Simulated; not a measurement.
# W-Li mixtures: scan of ordered alloys across composition from a Python script

A script is to give a scan of ordered alloys across composition; the system is W-Li mixtures.

Computed with the Python package of the program. Level of theory: DFT r2SCAN, plane waves, PAW.

## 1. Starting point

W Im-3m: It takes space group Im-3m (No. 229, cubic). The conventional cell has a = 3.160 Å, b = 3.160 Å, c = 3.160 Å, α = 90.00°, β = 90.00°, γ = 90.00°. W (site symmetry m-3m) is surrounded by 8 W at 2.74 Å.

LiW Pm-3m: It takes space group Pm-3m (No. 221, cubic). Conventional cell: a = 3.335 Å, b = 3.335 Å, c = 3.335 Å, α = 90.00°, β = 90.00°, γ = 90.00°. Li (site symmetry m-3m) is surrounded by 8 W at 2.89 Å. Around W (site symmetry m-3m) lie 8 Li at 2.89 Å.

Li Im-3m: Symmetry: Im-3m, No. 229, cubic system. The conventional cell has a = 3.510 Å, b = 3.510 Å, c = 3.510 Å, α = 90.00°, β = 90.00°, γ = 90.00°. Li (site symmetry m-3m) has 8 Li at 3.04 Å as nearest neighbours.

No structure file is read: the coordinates are typed or built in the script.

## 2. The script

Contents of alloy.py:

```python
'''Mixing of W and Li on the bcc lattice, after relaxing atoms and volume at fixed cell shape.'''

from collections import Counter
import csv
import warnings

import dft as az
import numpy as np

CUTOFF = 750
FUNCTIONAL = 'r2scan'
K_SPACING = 0.39
FILLING = 'cold'
SMEARING_WIDTH = 0.05


def bcc(a_site, a):
    return (
        az.Lattice.bcc(a)
        .space_group(229)
        .atom(a_site, [0, 0, 0])
        .primitive()
    )

A_FIRST, A_LAST = 3.16, 3.51


def solve(name, crystal):
    calc = (
        crystal.calculation()
        .basis(CUTOFF, density_ratio=6)
        .functional(FUNCTIONAL)
        .kpoints(spacing=K_SPACING)
        .occupations(FILLING, width=SMEARING_WIDTH)
        .band_table()
    )
    calc = calc.relax(force_tolerance=0.02, max_steps=60, fix_cell=['shape'])
    return calc.run(threads=1, pin='off')


def volume_per_atom(outcome):
    return abs(np.linalg.det(outcome.lattice.cell_ang)) / len(outcome.lattice.sites)


def counts(outcome):
    return Counter(site.symbol for site in outcome.lattice.sites)

warnings.simplefilter('ignore', az.DeckWarning)

# swap the mixed sites of the conventional cell one by one
phases = {}
for k in range(2 + 1):
    a = A_FIRST + (A_LAST - A_FIRST) * k / 2
    cell = bcc('W', a).conventional().resolved()
    sites = [site.position for site in cell.sites if site.symbol == 'W']
    for position in sites[:k]:
        cell = cell.substitution('Li', at=position, replaces='W')
    phases[f'W{2 - k}Li{k}'] = cell.resolved()

done = {}
for name, crystal in phases.items():
    done[name] = solve(name, crystal)
    print(f'{name}: {done[name].report["energy_sigma0_ev"]:.4f} eV, {len(done[name].lattice.sites)} atoms')

# x is the share of the second element on the mixed sites; both end members stand on this same lattice
x = {name: counts(o)['Li'] / (counts(o)['W'] + counts(o)['Li']) for name, o in done.items()}
first, last = min(x, key=x.get), max(x, key=x.get)
energy = {name: o.report['energy_sigma0_ev'] / len(o.lattice.sites) for name, o in done.items()}
volume = {name: volume_per_atom(o) for name, o in done.items()}
rows = []
for name in sorted(done, key=x.get):
    line = lambda table: (1 - x[name]) * table[first] + x[name] * table[last]
    rows.append((name, x[name], 1000 * (energy[name] - line(energy)), volume[name], 100 * (volume[name] / line(volume) - 1)))
with open('alloy.csv', 'w', newline='') as handle:
    writer = csv.writer(handle)
    writer.writerow(['cell', 'x(Li)', 'E_mix (meV/atom)', 'V (A^3/atom)', 'excess V (%)'])
    writer.writerows([round(v, 4) if isinstance(v, float) else v for v in row] for row in rows)
print(open('alloy.csv').read())
```

## 3. The input behind the calls

The package turns the script's settings into the engine's input (first run):

```yaml
crystal:
  lattice:
    - [3.16, 0.0, 0.0]
    - [1.9349419426528182e-16, 3.16, 0.0]
    - [1.9349419426528182e-16, 1.9349419426528182e-16, 3.16]
  atoms:
    - { symbol: W, position: [0.0, 0.0, 0.0] }
    - { symbol: W, position: [0.5, 0.5, 0.5] }
basis:
  ecutwfc: 750.0
  ecutrho_ratio: 6
kpoints:
  mp_grid:
    kspacing: 0.39
hamiltonian:
  xc: r2scan
scf:
  occupations:
    method: cold
    width: 0.05
relax:
  f_tol: 0.02
  max_steps: 60
  cell:
    fix: [shape]
output:
  eigenvalues: true
```

## 4. Launch

Command:

```sh
$ python alloy.py
```

The program printed:

```text
W2Li0: -20794.6346 eV, 2 atoms
W1Li1: -10600.1924 eV, 2 atoms
W0Li2: -410.2368 eV, 2 atoms
cell,x(Li),E_mix (meV/atom),V (A^3/atom),excess V (%)
W2Li0,0.0,0.0,15.8822,0.0
W1Li1,0.5,1121.6634,13.1595,-28.6957
W0Li2,1.0,0.0,21.0285,0.0
```

Wall time 36 s (1 thread of Arm Neoverse V2, shared host); peak memory 0.67 GiB.

## 5. What changed from run to run

The engine's inputs for the other runs:

Run 2, against run 1:

```diff
@@ -3,3 +3,3 @@
-    - [3.16, 0.0, 0.0]
-    - [1.9349419426528182e-16, 3.16, 0.0]
-    - [1.9349419426528182e-16, 1.9349419426528182e-16, 3.16]
+    - [3.335, 0.0, 0.0]
+    - [2.0420985375782116e-16, 3.335, 0.0]
+    - [2.0420985375782116e-16, 2.0420985375782116e-16, 3.335]
@@ -7 +7 @@
-    - { symbol: W, position: [0.0, 0.0, 0.0] }
+    - { symbol: Li, position: [0.0, 0.0, 0.0] }
```

Run 3, against run 1:

```diff
@@ -3,3 +3,3 @@
-    - [3.16, 0.0, 0.0]
-    - [1.9349419426528182e-16, 3.16, 0.0]
-    - [1.9349419426528182e-16, 1.9349419426528182e-16, 3.16]
+    - [3.51, 0.0, 0.0]
+    - [2.1492551325036047e-16, 3.51, 0.0]
+    - [2.1492551325036047e-16, 2.1492551325036047e-16, 3.51]
@@ -7,2 +7,2 @@
-    - { symbol: W, position: [0.0, 0.0, 0.0] }
-    - { symbol: W, position: [0.5, 0.5, 0.5] }
+    - { symbol: Li, position: [0.0, 0.0, 0.0] }
+    - { symbol: Li, position: [0.5, 0.5, 0.5] }
```

Lines on the test bed's own set-up are left out of the output.

## 6. Run by run

From the records of these 3 runs:

```
run         system  space group at the end  energy (eV/atom)  from the elements (meV/atom)  final volume (Å³/atom)  SCF cycles in all  CPU time (s)
  1    W (2 atoms)                   Im-3m       -10397.3173                           0.0                   15.88                 24            16
  2  LiW (2 atoms)                   Pm-3m        -5300.0962                        1121.7                   13.16                 44            15
  3   Li (2 atoms)                   Im-3m         -205.1184                           0.0                   21.03                 14           4.8
```

Energies are extrapolated to zero smearing width, as in the script. Totals carry meaning only in balanced differences at one level of theory.

## 7. Path of the relaxation of run 1

Step by step:

| step | E - E(step 1) (eV/cell) | largest force component (eV/Å) | pressure (GPa) | volume (Å³) |
| --- | --- | --- | --- | --- |
| 1 | 0.0000 | 0.0000 | 2.18 | 31.55 |
| 2 | 0.0114 | 0.0000 | -6.18 | 32.40 |
| 3 | -0.0014 | 0.0000 | -0.07 | 31.77 |
| 4 | -0.0014 | 0.0000 | 0.00 | 31.76 |
| 5 | -0.0014 | 0.0000 | 0.00 | 31.76 |

Step 1 is the start. Step 5 repeats the geometry before it on a plane-wave basis chosen anew for that cell, so its energy need not be comparable with the rows above. Step 2 was tried and not accepted.

|  | before | after | change |
| --- | --- | --- | --- |
| a (Å) | 3.160 | 3.167 | +0.2 % |
| b (Å) | 3.160 | 3.167 | +0.2 % |
| c (Å) | 3.160 | 3.167 | +0.2 % |
| volume (Å³/atom) | 15.78 | 15.88 | +0.7 % |
| shortest distance (Å) | 2.737 | 2.743 | +0.2 % |
| space group (0.01 Å) | Im-3m | Im-3m | same |

The run keeps the 96 symmetry operations of the start, so it could not have lowered the symmetry.

## 8. Path of the relaxation of run 2

Step by step:

| step | E - E(step 1) (eV/cell) | largest force component (eV/Å) | pressure (GPa) | volume (Å³) |
| --- | --- | --- | --- | --- |
| 1 | 0.0000 | 0.0000 | -24.37 | 37.09 |
| 2 | -0.7190 | 0.0000 | -19.07 | 31.93 |
| 3 | -1.1002 | 0.0000 | -4.87 | 27.27 |
| 4 | -1.1128 | 0.0000 | 2.08 | 25.97 |
| 5 | -1.1151 | 0.0000 | 0.02 | 26.32 |
| 6 | -1.1144 | 0.0000 | 0.01 | 26.32 |

Step 1 is the start. Step 6 repeats the geometry before it on a plane-wave basis chosen anew for that cell, so its energy need not be comparable with the rows above.

|  | before | after | change |
| --- | --- | --- | --- |
| a (Å) | 3.335 | 2.975 | -10.8 % |
| b (Å) | 3.335 | 2.975 | -10.8 % |
| c (Å) | 3.335 | 2.975 | -10.8 % |
| volume (Å³/atom) | 18.55 | 13.16 | -29.0 % |
| shortest distance (Å) | 2.888 | 2.576 | -10.8 % |
| space group (0.01 Å) | Pm-3m | Pm-3m | same |

Forces and stress were held to the start's 48 operations: a distortion of lower symmetry was not tested.

## 9. Outcome

| quantity | value |
| --- | --- |
| runs compared | 3 |
| energy of LiW (run 2) from the elements | 1122 meV/atom |

Mixing energies: +1122 meV an atom at x(W) = 0.50 (volume -28.7 % off the straight line). All are positive, so the end members on this lattice are favoured over these cells. In run 1, over 2 moves the cell grew by 0.7 % in volume, and the space group stayed Im-3m. In run 2, the volume shrank by 29.0 % over 4 moves, and the space group stayed Pm-3m. Caveats:
- For the metals among these cells the mesh is coarse, so their volumes and pressures are rough.
- Atoms and volume are relaxed with the cell's shape held, which in cells of lower than cubic symmetry can hide stresses and shift volumes.
- Spin-orbit coupling, which matters for elements this heavy, is left out.
- These are small ordered cells, with both end members on the same lattice, which need not be their own; they aren't random solutions. Differences under about 40 meV an atom lie within the error of mesh and functional.
- The cells are prototypes set up for this calculation and needn't exist.
